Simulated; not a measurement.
**Alloy of MgO and CaO (4 of 64 Mg sites exchanged), 128 atoms**

How does this alloy cell relax, and what gap do PBEsol, HSE06 and r²SCAN give?

All numbers are computed with an electronic-structure code (PAW, plane waves).

### 1 The starting cell

128 atoms (64 O, 60 Mg, 4 Ca); a = 12.014 Å, b = 12.014 Å, c = 12.014 Å, α = 60.00°, β = 60.00°, γ = 60.00°. All atoms were shaken off their sites by about 0.02 Å along each axis.

Plan of the steps: (2) PBEsol cell relaxation at the single k point (½, ½, ½), on 1 × NVIDIA GB200 with 8 threads of Arm Neoverse-V2; (3) HSE06 single point at the Γ point alone, on 1 × NVIDIA GB200 with 8 threads of Arm Neoverse-V2; (4) r²SCAN single point at the Γ point alone, on 1 × NVIDIA GB200 with 8 threads of Arm Neoverse-V2.

### 2 PBEsol relaxation of the cell and the positions

in.yaml reads:

```yaml
crystal:
  lattice:
    - [0.000000, 8.495191, 8.495191]
    - [8.495191, 0.000000, 8.495191]
    - [8.495191, 8.495191, 0.000000]
  atoms:
    - { symbol: O, position: [0.377504, 0.125281, 0.121239] }
    - { symbol: O, position: [0.870139, 0.123886, 0.125574] }
    - { symbol: O, position: [0.124632, 0.376356, 0.373850] }
    - { symbol: O, position: [0.372780, 0.625757, 0.126731] }
    - { symbol: O, position: [0.376675, 0.122720, 0.627993] }
    - { symbol: O, position: [0.627353, 0.375016, 0.369914] }
    - { symbol: O, position: [0.872629, 0.623952, 0.126068] }
    - { symbol: O, position: [0.876358, 0.125604, 0.626723] }
    - { symbol: O, position: [0.127328, 0.879010, 0.369755] }
    - { symbol: O, position: [0.123757, 0.377409, 0.875285] }
    - { symbol: O, position: [0.372149, 0.627505, 0.625043] }
    - { symbol: O, position: [0.624657, 0.873056, 0.376533] }
    - { symbol: O, position: [0.625430, 0.372090, 0.876464] }
    - { symbol: O, position: [0.873165, 0.625099, 0.625741] }
    - { symbol: O, position: [0.124500, 0.875529, 0.874883] }
    - { symbol: O, position: [0.626565, 0.875530, 0.873478] }
    - { symbol: O, position: [0.124601, 0.378747, 0.126114] }
    - { symbol: O, position: [0.375259, 0.124457, 0.376424] }
    - { symbol: O, position: [0.628160, 0.376749, 0.123922] }
    - { symbol: O, position: [0.875858, 0.124778, 0.373556] }
    - { symbol: O, position: [0.123169, 0.871748, 0.129728] }
    - { symbol: O, position: [0.128435, 0.371815, 0.626096] }
    - { symbol: O, position: [0.376985, 0.625861, 0.374384] }
    - { symbol: O, position: [0.622937, 0.877105, 0.125244] }
    - { symbol: O, position: [0.373300, 0.124857, 0.875041] }
    - { symbol: O, position: [0.627949, 0.374976, 0.624943] }
    - { symbol: O, position: [0.872571, 0.625331, 0.376415] }
    - { symbol: O, position: [0.877553, 0.124091, 0.875277] }
    - { symbol: O, position: [0.125738, 0.873694, 0.625514] }
    - { symbol: O, position: [0.374161, 0.623670, 0.878003] }
    - { symbol: O, position: [0.629284, 0.872987, 0.620726] }
    - { symbol: O, position: [0.879515, 0.623334, 0.873276] }
    - { symbol: O, position: [0.127152, 0.121217, 0.376349] }
    - { symbol: O, position: [0.373159, 0.377423, 0.124966] }
    - { symbol: O, position: [0.625326, 0.125103, 0.374466] }
    - { symbol: O, position: [0.871757, 0.378389, 0.125696] }
    - { symbol: O, position: [0.125688, 0.623959, 0.375530] }
    - { symbol: O, position: [0.373313, 0.878592, 0.123964] }
    - { symbol: O, position: [0.123778, 0.125980, 0.873305] }
    - { symbol: O, position: [0.375632, 0.374355, 0.627797] }
    - { symbol: O, position: [0.623886, 0.626630, 0.378809] }
    - { symbol: O, position: [0.873874, 0.876645, 0.124235] }
    - { symbol: O, position: [0.623745, 0.127490, 0.873496] }
    - { symbol: O, position: [0.876980, 0.374957, 0.625723] }
    - { symbol: O, position: [0.126241, 0.628664, 0.873775] }
    - { symbol: O, position: [0.374117, 0.874636, 0.624569] }
    - { symbol: O, position: [0.625166, 0.624847, 0.876620] }
    - { symbol: O, position: [0.875068, 0.874625, 0.621831] }
    - { symbol: O, position: [0.124235, 0.121461, 0.128384] }
    - { symbol: O, position: [0.627659, 0.125205, 0.123427] }
    - { symbol: O, position: [0.123838, 0.627269, 0.125790] }
    - { symbol: O, position: [0.127699, 0.124027, 0.623381] }
    - { symbol: O, position: [0.371927, 0.377620, 0.377181] }
    - { symbol: O, position: [0.626427, 0.624582, 0.122871] }
    - { symbol: O, position: [0.626983, 0.123206, 0.625326] }
    - { symbol: O, position: [0.876688, 0.372976, 0.373551] }
    - { symbol: O, position: [0.124507, 0.622393, 0.626295] }
    - { symbol: O, position: [0.376112, 0.875220, 0.376675] }
    - { symbol: O, position: [0.377934, 0.373286, 0.871206] }
    - { symbol: O, position: [0.624015, 0.622108, 0.629228] }
    - { symbol: O, position: [0.874695, 0.875959, 0.373036] }
    - { symbol: O, position: [0.870861, 0.376080, 0.874662] }
    - { symbol: O, position: [0.377287, 0.873020, 0.875813] }
    - { symbol: O, position: [0.875788, 0.875777, 0.874726] }
    - { symbol: Mg, position: [0.001265, 0.999878, 0.997440] }
    - { symbol: Mg, position: [0.499055, 0.997844, 0.002051] }
    - { symbol: Mg, position: [0.002817, 0.498832, 0.997514] }
    - { symbol: Mg, position: [0.000061, 0.001515, 0.501680] }
    - { symbol: Mg, position: [0.248762, 0.251197, 0.247937] }
    - { symbol: Mg, position: [0.498339, 0.499845, 0.001500] }
    - { symbol: Mg, position: [0.747892, 0.247564, 0.251046] }
    - { symbol: Mg, position: [0.002997, 0.497110, 0.501997] }
    - { symbol: Mg, position: [0.247582, 0.750445, 0.250771] }
    - { symbol: Mg, position: [0.251952, 0.250228, 0.749078] }
    - { symbol: Mg, position: [0.495163, 0.501177, 0.503167] }
    - { symbol: Mg, position: [0.747289, 0.250552, 0.751116] }
    - { symbol: Mg, position: [0.252181, 0.751161, 0.749373] }
    - { symbol: Mg, position: [0.751816, 0.746345, 0.749951] }
    - { symbol: Mg, position: [0.000861, 0.002096, 0.248225] }
    - { symbol: Mg, position: [0.251128, 0.247029, 0.000531] }
    - { symbol: Mg, position: [0.501098, 0.998049, 0.247094] }
    - { symbol: Mg, position: [0.749009, 0.251201, 0.999229] }
    - { symbol: Mg, position: [0.005235, 0.497583, 0.248963] }
    - { symbol: Mg, position: [0.250710, 0.753315, 0.997313] }
    - { symbol: Mg, position: [0.999680, 0.997593, 0.750135] }
    - { symbol: Mg, position: [0.248526, 0.247316, 0.502353] }
    - { symbol: Mg, position: [0.500334, 0.496191, 0.252373] }
    - { symbol: Mg, position: [0.752592, 0.748346, 0.000896] }
    - { symbol: Mg, position: [0.499088, 0.005240, 0.749647] }
    - { symbol: Mg, position: [0.749582, 0.251636, 0.501358] }
    - { symbol: Mg, position: [0.000064, 0.502021, 0.748469] }
    - { symbol: Mg, position: [0.249042, 0.747898, 0.502265] }
    - { symbol: Mg, position: [0.499829, 0.501219, 0.747913] }
    - { symbol: Mg, position: [0.748218, 0.753050, 0.497646] }
    - { symbol: Mg, position: [0.000151, 0.250978, 0.000913] }
    - { symbol: Mg, position: [0.247121, 0.002978, 0.248516] }
    - { symbol: Mg, position: [0.497473, 0.251475, 0.002734] }
    - { symbol: Mg, position: [0.748741, 0.001086, 0.250945] }
    - { symbol: Mg, position: [0.998449, 0.747266, 0.002023] }
    - { symbol: Mg, position: [0.999093, 0.248567, 0.503850] }
    - { symbol: Mg, position: [0.501681, 0.752341, 0.001095] }
    - { symbol: Mg, position: [0.252190, 0.999750, 0.750383] }
    - { symbol: Mg, position: [0.499710, 0.249186, 0.503245] }
    - { symbol: Mg, position: [0.748887, 0.498946, 0.250592] }
    - { symbol: Mg, position: [0.749385, 0.000773, 0.751470] }
    - { symbol: Mg, position: [0.001906, 0.750292, 0.501851] }
    - { symbol: Mg, position: [0.248598, 0.499863, 0.751189] }
    - { symbol: Mg, position: [0.500584, 0.749419, 0.498060] }
    - { symbol: Mg, position: [0.750380, 0.500119, 0.748911] }
    - { symbol: Mg, position: [0.250547, 0.999904, 0.997693] }
    - { symbol: Mg, position: [0.749256, 0.000970, 0.998714] }
    - { symbol: Mg, position: [0.999382, 0.253705, 0.247781] }
    - { symbol: Mg, position: [0.251269, 0.501605, 0.995901] }
    - { symbol: Mg, position: [0.248525, 0.999297, 0.496866] }
    - { symbol: Mg, position: [0.497111, 0.251493, 0.250494] }
    - { symbol: Mg, position: [0.749346, 0.496205, 0.004314] }
    - { symbol: Mg, position: [0.745914, 0.002234, 0.499317] }
    - { symbol: Mg, position: [0.996652, 0.749288, 0.248887] }
    - { symbol: Mg, position: [0.998417, 0.248056, 0.752249] }
    - { symbol: Mg, position: [0.252562, 0.500751, 0.497384] }
    - { symbol: Mg, position: [0.496877, 0.751348, 0.250171] }
    - { symbol: Mg, position: [0.499773, 0.250265, 0.747296] }
    - { symbol: Mg, position: [0.001022, 0.750866, 0.750867] }
    - { symbol: Mg, position: [0.499816, 0.751914, 0.749421] }
    - { symbol: Ca, position: [0.500497, 0.999819, 0.497226] }
    - { symbol: Ca, position: [0.749435, 0.749645, 0.250343] }
    - { symbol: Ca, position: [0.250498, 0.503800, 0.247910] }
    - { symbol: Ca, position: [0.750964, 0.499915, 0.498294] }
kpoints:
  mp_grid: { grid: [1, 1, 1], shift: [0.5, 0.5, 0.5] }
hamiltonian:
  xc: pbesol
scf:
  occupations: { method: fermi_dirac, width: 0.01 }
relax:
  f_tol: 0.03
  max_steps: 80
  escape_saddle: false
  adjacent_minimum: "off"
  cell: { fix: [shape] }
output:
  forces: true
  eigenvalues: true
  populations: true
```

Run with:

```
$ dft run in.yaml --threads 8 --pin off --max-ram 118750MiB --runs-dir r --events-out ev --progress --plain --backend cuda --devices 0, --max-vram 170GiB
```

Only the run's report was kept, not its log:

```tsv
item	value
plane waves	24045
k points	1
bands	640
electrons	1024
SCF iterations of the last step	8
free energy (eV)	-157981.4355
E at zero smearing (eV)	-157981.4355
Fermi energy (eV)	10.601
largest force (eV/Å)	0.001 on atom 128
pressure (GPa)	0.00
```

Wall time 6.9 s (1 × NVIDIA GB200 with 8 threads of Arm Neoverse-V2, shared host); peak host memory 2 GiB.

Recorded steps of the relaxation (solves on a freshly chosen basis count as rows, and their energies jump a little):

```tsv
accepted step	energy change (eV)	largest force component (eV/Å)	SCF cycles	pressure (GPa)
1	0.000	2.465	8	2.09
2	-2.726	0.731	6	0.24
3	-3.322	0.101	6	-0.01
4	-3.334	0.007	6	0.01
5	-3.362	0.007	8	0.05
6	-3.360	0.001	6	0.00
7	-3.360	0.001	8	0.00
```

Largest shifts, less the median shift:

```tsv
atom	shift (Å)	dx	dy	dz
O27	0.185	-0.027	0.124	0.135
O41	0.182	-0.052	-0.133	-0.112
O7	0.135	-0.134	0.003	0.021
O31	0.132	0.072	0.111	-0.003
O26	0.131	-0.002	-0.016	-0.130
O34	0.130	-0.129	0.010	0.013
O5	0.127	0.123	-0.029	-0.003
O18	0.124	-0.001	-0.124	0.011
```

|  | before | after | change |
| --- | --- | --- | --- |
| a (Å) | 12.014 | 12.039 | +0.21 % |
| b (Å) | 12.014 | 12.039 | +0.21 % |
| c (Å) | 12.014 | 12.039 | +0.21 % |
| volume (Å³/atom) | 9.579 | 9.639 | +0.62 % |

Bonds in the relaxed cell, counted within a distance cut:

```tsv
pair	count	mean (Å)	spread (Å)	least	most
Ca–O	24	2.231	0.021	2.172	2.263
Mg–O	360	2.122	0.027	2.027	2.184
```

Spacing of the frontier levels at the single k point (½, ½, ½): 5.45 eV (7.877 to 13.323 eV).

### 3 HSE06 single point

in.yaml reads:

```yaml
crystal:
  lattice:
    - [0.000000, 8.512816, 8.512816]
    - [8.512816, 0.000000, 8.512816]
    - [8.512816, 8.512816, 0.000000]
  atoms:
    - { symbol: O, position: [0.374024, 0.124876, 0.123966] }
    - { symbol: O, position: [0.876278, 0.126102, 0.123808] }
    - { symbol: O, position: [0.118509, 0.368707, 0.381340] }
    - { symbol: O, position: [0.381035, 0.631280, 0.118777] }
    - { symbol: O, position: [0.367133, 0.131407, 0.634040] }
    - { symbol: O, position: [0.626080, 0.374934, 0.374915] }
    - { symbol: O, position: [0.881520, 0.617027, 0.117520] }
    - { symbol: O, position: [0.874757, 0.125117, 0.625085] }
    - { symbol: O, position: [0.124974, 0.876284, 0.374970] }
    - { symbol: O, position: [0.124877, 0.374821, 0.875135] }
    - { symbol: O, position: [0.373987, 0.624357, 0.625873] }
    - { symbol: O, position: [0.624861, 0.874409, 0.375628] }
    - { symbol: O, position: [0.626127, 0.375132, 0.873684] }
    - { symbol: O, position: [0.874847, 0.624241, 0.627099] }
    - { symbol: O, position: [0.124787, 0.876205, 0.874114] }
    - { symbol: O, position: [0.625000, 0.875256, 0.874991] }
    - { symbol: O, position: [0.127470, 0.373593, 0.123554] }
    - { symbol: O, position: [0.368324, 0.132190, 0.368797] }
    - { symbol: O, position: [0.624758, 0.376069, 0.123871] }
    - { symbol: O, position: [0.876200, 0.123825, 0.375222] }
    - { symbol: O, position: [0.126275, 0.875015, 0.125036] }
    - { symbol: O, position: [0.124707, 0.376393, 0.625330] }
    - { symbol: O, position: [0.372642, 0.625131, 0.374785] }
    - { symbol: O, position: [0.619155, 0.881647, 0.117462] }
    - { symbol: O, position: [0.374711, 0.125117, 0.876377] }
    - { symbol: O, position: [0.619121, 0.368088, 0.631806] }
    - { symbol: O, position: [0.889022, 0.624281, 0.374504] }
    - { symbol: O, position: [0.874844, 0.125127, 0.874862] }
    - { symbol: O, position: [0.123402, 0.875216, 0.625136] }
    - { symbol: O, position: [0.374083, 0.624032, 0.877110] }
    - { symbol: O, position: [0.631031, 0.870463, 0.631916] }
    - { symbol: O, position: [0.875327, 0.625088, 0.873558] }
    - { symbol: O, position: [0.124778, 0.122890, 0.375143] }
    - { symbol: O, position: [0.381679, 0.369982, 0.117537] }
    - { symbol: O, position: [0.632134, 0.130858, 0.368672] }
    - { symbol: O, position: [0.875427, 0.373505, 0.123410] }
    - { symbol: O, position: [0.121330, 0.631562, 0.381208] }
    - { symbol: O, position: [0.373741, 0.876095, 0.125016] }
    - { symbol: O, position: [0.123674, 0.125287, 0.876592] }
    - { symbol: O, position: [0.373662, 0.376312, 0.626248] }
    - { symbol: O, position: [0.612160, 0.624689, 0.374883] }
    - { symbol: O, position: [0.880749, 0.882863, 0.117573] }
    - { symbol: O, position: [0.625240, 0.125009, 0.874719] }
    - { symbol: O, position: [0.879851, 0.368213, 0.633120] }
    - { symbol: O, position: [0.125983, 0.625019, 0.872588] }
    - { symbol: O, position: [0.366890, 0.870285, 0.631750] }
    - { symbol: O, position: [0.625933, 0.624042, 0.876058] }
    - { symbol: O, position: [0.876109, 0.875332, 0.625223] }
    - { symbol: O, position: [0.125025, 0.125031, 0.124678] }
    - { symbol: O, position: [0.626011, 0.124091, 0.124963] }
    - { symbol: O, position: [0.119832, 0.631004, 0.117475] }
    - { symbol: O, position: [0.125890, 0.123136, 0.626196] }
    - { symbol: O, position: [0.381177, 0.368364, 0.381293] }
    - { symbol: O, position: [0.626328, 0.624931, 0.123723] }
    - { symbol: O, position: [0.624839, 0.124055, 0.625144] }
    - { symbol: O, position: [0.880129, 0.369142, 0.368113] }
    - { symbol: O, position: [0.124752, 0.625266, 0.626375] }
    - { symbol: O, position: [0.373758, 0.876100, 0.375203] }
    - { symbol: O, position: [0.373932, 0.375009, 0.874825] }
    - { symbol: O, position: [0.618564, 0.631660, 0.630925] }
    - { symbol: O, position: [0.874140, 0.877182, 0.375097] }
    - { symbol: O, position: [0.875201, 0.374918, 0.876155] }
    - { symbol: O, position: [0.374776, 0.876432, 0.874051] }
    - { symbol: O, position: [0.874967, 0.874835, 0.874982] }
    - { symbol: Mg, position: [0.000652, 0.001688, 0.998807] }
    - { symbol: Mg, position: [0.498677, 0.001211, 0.999192] }
    - { symbol: Mg, position: [0.001596, 0.498396, 0.997616] }
    - { symbol: Mg, position: [0.000333, 0.999692, 0.499800] }
    - { symbol: Mg, position: [0.249378, 0.247821, 0.248547] }
    - { symbol: Mg, position: [0.502477, 0.500075, 0.997620] }
    - { symbol: Mg, position: [0.751759, 0.250467, 0.248533] }
    - { symbol: Mg, position: [0.000633, 0.499486, 0.503941] }
    - { symbol: Mg, position: [0.249851, 0.752659, 0.250259] }
    - { symbol: Mg, position: [0.248387, 0.251646, 0.751904] }
    - { symbol: Mg, position: [0.496404, 0.499459, 0.501020] }
    - { symbol: Mg, position: [0.749989, 0.247715, 0.752515] }
    - { symbol: Mg, position: [0.248404, 0.749440, 0.750825] }
    - { symbol: Mg, position: [0.751068, 0.749060, 0.751286] }
    - { symbol: Mg, position: [0.000243, 0.000695, 0.249986] }
    - { symbol: Mg, position: [0.250357, 0.249638, 0.999957] }
    - { symbol: Mg, position: [0.497516, 0.002410, 0.247280] }
    - { symbol: Mg, position: [0.750797, 0.250139, 0.999456] }
    - { symbol: Mg, position: [0.003337, 0.496424, 0.246664] }
    - { symbol: Mg, position: [0.250020, 0.752503, 0.997470] }
    - { symbol: Mg, position: [0.000103, 0.999926, 0.750164] }
    - { symbol: Mg, position: [0.246840, 0.250281, 0.503238] }
    - { symbol: Mg, position: [0.502338, 0.500283, 0.249582] }
    - { symbol: Mg, position: [0.750052, 0.749894, 0.996657] }
    - { symbol: Mg, position: [0.499802, 0.000214, 0.753029] }
    - { symbol: Mg, position: [0.750170, 0.247383, 0.499802] }
    - { symbol: Mg, position: [0.999718, 0.500378, 0.750376] }
    - { symbol: Mg, position: [0.248844, 0.750314, 0.500409] }
    - { symbol: Mg, position: [0.497151, 0.499550, 0.752815] }
    - { symbol: Mg, position: [0.752042, 0.750914, 0.502923] }
    - { symbol: Mg, position: [0.999641, 0.249880, 0.000221] }
    - { symbol: Mg, position: [0.249445, 0.000217, 0.249896] }
    - { symbol: Mg, position: [0.500716, 0.249200, 0.998476] }
    - { symbol: Mg, position: [0.752651, 0.002912, 0.247315] }
    - { symbol: Mg, position: [0.002403, 0.751303, 0.995136] }
    - { symbol: Mg, position: [0.001543, 0.245869, 0.501270] }
    - { symbol: Mg, position: [0.501161, 0.750919, 0.999045] }
    - { symbol: Mg, position: [0.246839, 0.000243, 0.752999] }
    - { symbol: Mg, position: [0.500778, 0.252004, 0.501382] }
    - { symbol: Mg, position: [0.750483, 0.496684, 0.246754] }
    - { symbol: Mg, position: [0.749956, 0.999918, 0.750142] }
    - { symbol: Mg, position: [0.999787, 0.751279, 0.501409] }
    - { symbol: Mg, position: [0.249867, 0.500303, 0.749883] }
    - { symbol: Mg, position: [0.494429, 0.750618, 0.502589] }
    - { symbol: Mg, position: [0.750316, 0.499564, 0.753278] }
    - { symbol: Mg, position: [0.249758, 0.000378, 0.000451] }
    - { symbol: Mg, position: [0.750189, 0.002573, 0.997312] }
    - { symbol: Mg, position: [0.001199, 0.247865, 0.248919] }
    - { symbol: Mg, position: [0.250665, 0.499709, 0.996855] }
    - { symbol: Mg, position: [0.246816, 0.999810, 0.500514] }
    - { symbol: Mg, position: [0.502771, 0.250274, 0.247085] }
    - { symbol: Mg, position: [0.750372, 0.499783, 0.999373] }
    - { symbol: Mg, position: [0.752661, 0.000295, 0.500055] }
    - { symbol: Mg, position: [0.001122, 0.753818, 0.249040] }
    - { symbol: Mg, position: [0.000231, 0.249019, 0.752031] }
    - { symbol: Mg, position: [0.249468, 0.500851, 0.502805] }
    - { symbol: Mg, position: [0.496571, 0.750951, 0.248875] }
    - { symbol: Mg, position: [0.498520, 0.249426, 0.751458] }
    - { symbol: Mg, position: [0.000391, 0.749987, 0.749391] }
    - { symbol: Mg, position: [0.498834, 0.748773, 0.753948] }
    - { symbol: Ca, position: [0.497477, 0.002724, 0.502679] }
    - { symbol: Ca, position: [0.752484, 0.749509, 0.245441] }
    - { symbol: Ca, position: [0.249999, 0.500148, 0.249957] }
    - { symbol: Ca, position: [0.750004, 0.498201, 0.501689] }
kpoints:
  mp_grid: { grid: [1, 1, 1] }
hamiltonian:
  xc: hse06
scf:
  occupations: { method: fermi_dirac, width: 0.01 }
output:
  forces: true
  eigenvalues: true
  populations: true
  eigenstates: { kpoints: [[0, 0, 0]], e_range: [-6.0, 6.0], localisation: true }
```

Run with:

```
$ dft run in.yaml --threads 8 --pin off --max-ram 118750MiB --runs-dir r --events-out ev --progress --plain --backend cuda --devices 0, --max-vram 170GiB
```

From the report of the run (the log itself wasn't saved):

```tsv
item	value
plane waves	24045
k points	1
bands	640
electrons	1024
SCF iterations	13
outer exchange loops	2
free energy (eV)	-159209.6043
E at zero smearing (eV)	-159209.6043
Fermi energy (eV)	10.012
largest force (eV/Å)	0.117 on atom 27
```

Wall time 31 s (1 × NVIDIA GB200 with 8 threads of Arm Neoverse-V2, shared host); peak host memory 4.8 GiB.

At the Γ point alone the filled levels end at 6.853 eV and the empty ones begin at 13.165 eV, a spacing of 6.31 eV.

The states next to the gap (eigenstates.tsv), from the top filled level:

```tsv
level (eV)	spin	filling	atoms sharing it	main element	its share	largest atom
-0.36	both	2.00	43.1	O	0.93	–
-0.36	both	2.00	47.7	O	0.93	–
-0.36	both	2.00	43.0	O	0.93	–
-0.35	both	2.00	45.8	O	0.93	–
-0.01	both	2.00	69.0	O	0.94	–
-0.01	both	2.00	68.7	O	0.94	–
0.00	both	2.00	67.3	O	0.94	–
6.31	both	0.00	126.5	Mg	0.49	–
```

The largest force by HSE06 is 0.12 eV/Å, on O27: the geometry is not this level's minimum.

### 4 r²SCAN on the same atoms

Edit in.yaml of step 3 so:

```diff
@@ -137,3 +137,3 @@
 hamiltonian:
-  xc: hse06
+  xc: r2scan
 scf:
```

Run with:

```
$ dft run in.yaml --threads 8 --pin off --max-ram 118750MiB --runs-dir r --events-out ev --progress --plain --backend cuda --devices 0, --max-vram 170GiB
```

Only the run's report was kept, not its log:

```tsv
item	value
plane waves	31139
k points	1
bands	640
electrons	1024
SCF iterations	9
free energy (eV)	-159471.9256
E at zero smearing (eV)	-159471.9256
Fermi energy (eV)	10.416
largest force (eV/Å)	0.141 on atom 27
```

Run time: 4.6 s. Hardware: 1 × NVIDIA GB200 with 8 threads of Arm Neoverse-V2, shared host; peak host memory 4 GiB.

At the Γ point alone the filled levels end at 7.691 eV and the empty ones begin at 13.137 eV, a spacing of 5.45 eV.

The states next to the gap (eigenstates.tsv), from the top filled level:

```tsv
level (eV)	spin	filling	atoms sharing it	main element	its share	largest atom
-0.35	both	2.00	46.1	O	0.93	–
-0.35	both	2.00	54.4	O	0.93	–
-0.35	both	2.00	49.9	O	0.93	–
-0.35	both	2.00	48.1	O	0.93	–
-0.02	both	2.00	67.6	O	0.94	–
-0.01	both	2.00	67.2	O	0.94	–
0.00	both	2.00	63.5	O	0.94	–
5.45	both	0.00	126.5	O	0.49	–
```

The largest force by r²SCAN is 0.14 eV/Å, on O27: the geometry is not this level's minimum.

### 5 Summary of results

```
             level         time   k points  top filled to lowest empty (eV)
PBEsol, relaxation  6.9 s (GPU)  (½, ½, ½)                             5.45
             HSE06   31 s (GPU)          Γ                             6.31
            r²SCAN  4.6 s (GPU)          Γ                             5.45
```

```
     quantity                                                                         value
   relaxation                                              7 recorded steps, 3.36 eV gained
largest shift                                                                  0.19 Å (O27)
 relaxed cell  a = 12.039 Å, b = 12.039 Å, c = 12.039 Å, α = 60.00°, β = 60.00°, γ = 60.00°
   mean bonds                                                      Ca–O 2.231, Mg–O 2.122 Å
```

**In words.** The relaxation lowers the energy by 3.36 eV; the largest shift is 0.19 Å (O27), while the volume changes by +0.6 %. The mean lengths of the listed bonds run from Mg–O 2.12 Å to Ca–O 2.23 Å. At the same k points, r²SCAN gives a spacing 0.87 eV smaller than the 6.31 eV of HSE06. Rows on different k points differ by sampling as well as by level. The price of HSE06 is about 6.7 times the time of r²SCAN here. With one k point the spacing samples only the states that fold onto it, so it can exceed the gap over the zone.
